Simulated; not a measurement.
This session for a comparison of dispersion corrections of CH₈Ge₂S, SMILES [CH3][GeH2][S][GeH3] with the DFT code, driven from Python holds a mistake.

Run as a notebook:

```python
import warnings

import dft as az

warnings.simplefilter("ignore", az.DeckWarning)

molecule = (
    az.Crystal.molecule()
    .atom("C", (-1.5315, 0.827, 0.6018))
    .atom("Ge", (-1.0131, -0.6475, -0.5556))
    .atom("S", (0.6865, -0.0344, -1.8503))
    .atom("Ge", (2.1375, -0.1264, -0.1698))
    .atom("H", (-2.4258, 0.5364, 1.1901))
    .atom("H", (-0.699, 1.0687, 1.2932))
    .atom("H", (-1.7687, 1.7162, -0.0176))
    .atom("H", (-2.2189, -1.0261, -1.4526))
    .atom("H", (-0.6168, -1.8754, 0.3034))
    .atom("H", (1.8041, 0.9683, 0.8751))
    .atom("H", (3.5675, 0.1172, -0.7158))
    .atom("H", (2.0783, -1.524, 0.4981))
)
```

```python
setup = molecule.calculation().basis(gaussian="def2-SVP")
for name in ["pbe", "r2scan"]:
    for correction in ("d3bj", "d4"):
        data = setup.functional(name, dispersion=correction).run(threads=1, pin="off").report
        print(f"{name:8s} {correction:5s} total {data['energy_ev']:.5f} eV, of which dispersion {1000 * data['dispersion']['energy']['ev']:.2f} meV")
```

    Traceback (most recent call last):
      File "<cell 2>", line 5, in <module>
        print(f"{name:8s} {correction:5s} total {data['energy_ev']:.5f} eV, of which dispersion {1000 * data['dispersion']['energy']['ev']:.2f} meV")
                                                 ~~~~^^^^^^^^^^^^^
    KeyError: 'energy_ev'

What is wrong, and how is it mended?

The fault: the report has no such key (the free energy stands under free_energy_ev). The correction:

```diff
--- before
+++ after
@@
         data = setup.functional(name, dispersion=correction).run(threads=1, pin="off").report
-        print(f"{name:8s} {correction:5s} total {data['energy_ev']:.5f} eV, of which dispersion {1000 * data['dispersion']['energy']['ev']:.2f} meV")
+        print(f"{name:8s} {correction:5s} total {data['free_energy_ev']:.5f} eV, of which dispersion {1000 * data['dispersion']['energy']['ev']:.2f} meV")
```

Notebook, run cell by cell (the value of a cell's last expression is shown):

(earlier cells as before)

In [2]:
```python
setup = molecule.calculation().basis(gaussian="def2-SVP")
for name in ["pbe", "r2scan"]:
    for correction in ("d3bj", "d4"):
        data = setup.functional(name, dispersion=correction).run(threads=1, pin="off").report
        print(f"{name:8s} {correction:5s} total {data['free_energy_ev']:.5f} eV, of which dispersion {1000 * data['dispersion']['energy']['ev']:.2f} meV")
```
```text
pbe      d3bj  total -124998.46973 eV, of which dispersion -307.28 meV
pbe      d4    total -124998.47258 eV, of which dispersion -310.13 meV
r2scan   d3bj  total -125020.44271 eV, of which dispersion -90.17 meV
r2scan   d4    total -125020.42731 eV, of which dispersion -74.77 meV
```

Total energies depend on the basis set; only differences at equal settings carry meaning. The geometry is a force-field or estimated start, not a minimum of this method, and the basis set is short of its limit. D4 holds the three-body term, and d3bj doesn't. A dispersion term here runs with damping parameters fitted for another variant or functional. The script silences the warnings on its input, which a real study should read. It ran for 37 s on 1 thread of Arm Neoverse V1, on a shared host, peak memory 0.27 GiB.
